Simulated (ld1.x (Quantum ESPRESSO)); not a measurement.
# K: generating and testing a TM potential

Do these settings give a usable potential? It is generated, then checked for transferability, scattering, ghosts and hardness.

Method: ld1.x (Quantum ESPRESSO) 7.5, PBEsol, fully relativistic.

### Step 1. Settings

Typed settings, in words:

```json
{
 "element": "potassium (K, Z = 19)",
 "type": "norm-conserving Troullier–Martins (Kleinman–Bylander form)",
 "frozen core": "[Ne]",
 "valence charge": "9",
 "reference configuration": "3s2 3p6 3d0 4s0 4p0 (charge +1)",
 "partial waves": "3s (bound): rc 1.35 bohr; 3p (bound): rc 1.55 bohr; 4f channel at -0.1 Ry: rc 3.15 bohr; 3d (bound, empty): rc 4.20 bohr",
 "local potential": "the d channel",
 "core correction": "a·sin(br)/r model core, default radius (core density twice the valence density)"
}
```

The nodes and maxima of the atom's own shells, from an earlier all-electron run, set the scale for the radii.

All-electron outer shells of the reference configuration (PBEsol, scalar-relativistic, ld1.x):

| shell | level (eV) | outermost node (bohr) | outermost maximum (bohr) |
| --- | --- | --- | --- |
| 2s | -358.98 | 0.11 | 0.32 |
| 2p | -286.02 | – | 0.26 |
| 3s | -41.34 | 0.48 | 1.07 |
| 3p | -24.83 | 0.45 | 1.15 |
| 4s | -6.07 | 1.56 | 3.51 |
| 3d | -3.73 | – | 1.76 |
| 4p | -3.67 | 1.81 | 4.45 |

### Step 2. The generation run

The input, K.in:

```
 &input
   title='K', zed=19., rel=2, dft='PBESOL', iswitch=3,
   config='[Ar] 3d0 4s0 4p0 4f-2', rel_dist='average',
   nld=7, rlderiv=4.55, eminld=-5.0, emaxld=5.0, deld=0.02
 /
 &inputp
   pseudotype=2, tm=.true., lloc=2,
   nlcc=.true.,
   file_pseudopw='K.UPF', file_wfcaegen='ae.wfc', file_wfcncgen='nc.wfc', file_beta='beta', file_chi='chi'
 /
4
3S  1  0   2.00   0.00  1.35  1.35  0.0
3P  2  1   6.00   0.00  1.55  1.55  0.0
4F  4  3  -2.00  -0.10  3.15  3.15  0.0
3D  3  2   0.00   0.00  4.20  4.20  0.0
 &test
   configts(1)='3s2 3p6 3d0 4s0 4p0'
 /
```

Run with:

```console
$ ld1.x < K.in > K.out
```

Output in K.out (without the banner and most projector matrices):

```text
     Program LD1 v.7.5
     --------------------------- All-electron run ----------------------------

     K
     dirac relativistic calculation

     atomic number is 19.00
     dft =PBESOL   lsd =0 sic =0 latt =0  beta=0.20 tr2=1.0E-14
     Exchange-correlation= PBESOL
                           (   1   4  10   8   0   0   0)
     mesh =1165 r(mesh) = 100.03909 a.u. xmin = -7.00 dx = 0.01250
     1 Ry =  13.60569312 eV, c = 137.03599908

     n l j   nl                  e(Ry)          e(Ha)          e(eV)
     Spin orbit split results
     1 0 0.5 1S 1( 2.00)      -258.9275      -129.4637     -3522.8877
     2 0 0.5 2S 1( 2.00)       -26.3803       -13.1901      -358.9217
     2 1 0.5 2P 1( 2.00)       -21.1591       -10.5796      -287.8848
     2 1 1.5 2P 1( 4.00)       -20.9470       -10.4735      -284.9983
     3 0 0.5 3S 1( 2.00)        -3.0380        -1.5190       -41.3343
     3 1 0.5 3P 1( 2.00)        -1.8380        -0.9190       -25.0070
     3 1 1.5 3P 1( 4.00)        -1.8182        -0.9091       -24.7375
     3 2 1.5 3D 1( 0.00)        -0.2746        -0.1373        -3.7364
     3 2 2.5 3D 1( 0.00)        -0.2741        -0.1370        -3.7290
     4 0 0.5 4S 1( 0.00)        -0.4460        -0.2230        -6.0685
     4 1 0.5 4P 1( 0.00)        -0.2703        -0.1352        -3.6782
     4 1 1.5 4P 1( 0.00)        -0.2689        -0.1345        -3.6587
     Averaged results
     1 0     1S 1( 2.00)      -258.9275      -129.4637     -3522.8877
     2 0     2S 1( 2.00)       -26.3803       -13.1901      -358.9217
     2 1     2P 1( 6.00)       -21.0177       -10.5089      -285.9605
     3 0     3S 1( 2.00)        -3.0380        -1.5190       -41.3343
     3 1     3P 1( 6.00)        -1.8248        -0.9124       -24.8273
     3 2     3D 1( 0.00)        -0.2743        -0.1371        -3.7320
     4 0     4S 1( 0.00)        -0.4460        -0.2230        -6.0685
     4 1     4P 1( 0.00)        -0.2694        -0.1347        -3.6652

     final scf error:  5.9E-15 reached in  24 iterations

     Etot =   -1202.266947 Ry,    -601.133473 Ha,  -16357.675126 eV

     Ekin =    1210.427205 Ry,     605.213602 Ha,   16468.701093 eV
     Encl =   -2856.225254 Ry,   -1428.112627 Ha,  -38860.924302 eV
     Eh   =     508.409425 Ry,     254.204713 Ha,    6917.262624 eV
     Exc  =     -64.878322 Ry,     -32.439161 Ha,    -882.714542 eV

     normalization and overlap integrals

     s(1S/1S) =  1.000000  <r> =   0.0811  <r2> =    0.0089  r(max) =   0.0533
     s(2S/2S) =  1.000000  <r> =   0.3880  <r2> =    0.1785  r(max) =   0.3184
     s(2P/2P) =  1.000000  <r> =   0.3492  <r2> =    0.1513  r(max) =   0.2607
     s(2P/2P) =  1.000000  <r> =   0.3516  <r2> =    0.1533  r(max) =   0.2640
     s(3S/3S) =  1.000000  <r> =   1.2677  <r2> =    1.8608  r(max) =   1.0704
     s(3P/3P) =  1.000000  <r> =   1.4207  <r2> =    2.3938  r(max) =   1.1538
     s(3P/3P) =  1.000000  <r> =   1.4292  <r2> =    2.4224  r(max) =   1.1538
     s(3D/3D) =  1.000000  <r> =   3.0078  <r2> =   12.1419  r(max) =   1.7648
     s(3D/3D) =  1.000000  <r> =   3.0142  <r2> =   12.1912  r(max) =   1.7648
     s(4S/4S) =  1.000000  <r> =   4.0884  <r2> =   19.0652  r(max) =   3.5098
     s(4P/4P) =  1.000000  <r> =   5.2801  <r2> =   32.1293  r(max) =   4.3954
     s(4P/4P) =  1.000000  <r> =   5.3039  <r2> =   32.4175  r(max) =   4.4507

     ------------------------ End of All-electron run ------------------------

     --------------------- Generating NC pseudopotential ---------------------

      Generating local pot.: lloc=2, j= 1.50, matching radius rcloc =   4.2000

      Generating local pot.: lloc=2, j= 2.50, matching radius rcloc =   4.2000

      Computing core charge for nlcc:

       r > 0.66 : true rho core
       r < 0.66 : rho core = a sin(br)/r    a=  12.39  b=   4.08

      Integrated core pseudo-charge :   2.59

     Fully relativistic calculation: |psi|^2

     Wfc 3S LC norm =  0.99986385 SC norm =  0.00013615 missing  0.00000000

     Wfc 3P LC norm =  0.99989065 SC norm =  0.00010935 missing  0.00000000

     Wfc 3P LC norm =  0.99989172 SC norm =  0.00010827 missing  0.00000001

      Wfc   3S  rcut= 1.357  Using Troullier-Martins method

      Wfc   3P  rcut= 1.538  Using Troullier-Martins method

      Wfc   3P  rcut= 1.538  Using Troullier-Martins method

      Wfc   4F  rcut= 3.176  Using Troullier-Martins method

      Wfc   4F  rcut= 3.176  Using Troullier-Martins method

     ------------------- End of pseudopotential generation -------------------

     [... the all-electron block is printed once more ...]


     Computing logarithmic derivative in   4.53502

       Warning: n=1, l=0 expected 0 nodes, found 1
       Setting wfc to zero for this iteration
       (This warning will only be printed once per wavefunction)

       Warning: n=3, l=1 expected 1 nodes, found 2
       Setting wfc to zero for this iteration
       (This warning will only be printed once per wavefunction)

     Computing logarithmic derivative in   4.53502
     Computing the partial wave expansion
     R is outside the sphere for l=    0 j= 0.50
     R is outside the sphere for l=    1 j= 0.50
     R is outside the sphere for l=    1 j= 1.50
       no projector for channel:   2
       no projector for channel:   2
     R is outside the sphere for l=    3 j= 2.50
     R is outside the sphere for l=    3 j= 3.50

     ---------------------- Testing the pseudopotential ----------------------

     K
     dirac relativistic calculation

     atomic number is 19.00   valence charge is  9.00
     dft =PBESOL   lsd =0 sic =0 latt =0  beta=0.20 tr2=1.0E-14
     mesh =1165 r(mesh) = 100.03909 xmin = -7.00 dx = 0.01250

     n l  j  nl             e AE (Ry)       e PS (Ry)    De AE-PS (Ry)
     1 0 0.5 3S   1( 2.00)       -3.03801       -3.03804        0.00002
     2 1 0.5 3P   1( 2.00)       -1.83798       -1.83798       -0.00000
     2 1 1.5 3P   1( 4.00)       -1.81817       -1.81819        0.00002
     3 2 1.5 3D   1( 0.00)       -0.27462       -0.27429       -0.00033
     3 2 2.5 3D   1( 0.00)       -0.27408       -0.27429        0.00022
     2 0 0.5 4S   1( 0.00)       -0.44603       -0.51574        0.06971  !
     3 1 0.5 4P   1( 0.00)       -0.27034       -0.27034        0.00000
     3 1 1.5 4P   1( 0.00)       -0.26891       -0.26891        0.00000

     eps = 3.2E-15  iter =  7

     Etot =   -1202.266947 Ry,    -601.133473 Ha,  -16357.675126 eV
     Etotps =   -61.276294 Ry,     -30.638147 Ha,    -833.706454 eV

     Ekin =      19.864627 Ry,       9.932314 Ha,     270.272025 eV
     Encl =    -106.628559 Ry,     -53.314279 Ha,   -1450.755449 eV
     Ehrt =      41.573287 Ry,      20.786643 Ha,     565.633383 eV
     Ecxc =     -13.919461 Ry,      -6.959730 Ha,    -189.383911 eV
     (Ecc =      -4.954084 Ry,      -2.477042 Ha,     -67.403747 eV)
     Epseu=      -2.166189 Ry,      -1.083094 Ha,     -29.472501 eV

     ---------------------- End of pseudopotential test ----------------------
```

Run time: 1.9 s. Hardware: 1 thread, shared host. (Generation and the later configuration tests together.)

[end of part 1 of 2]
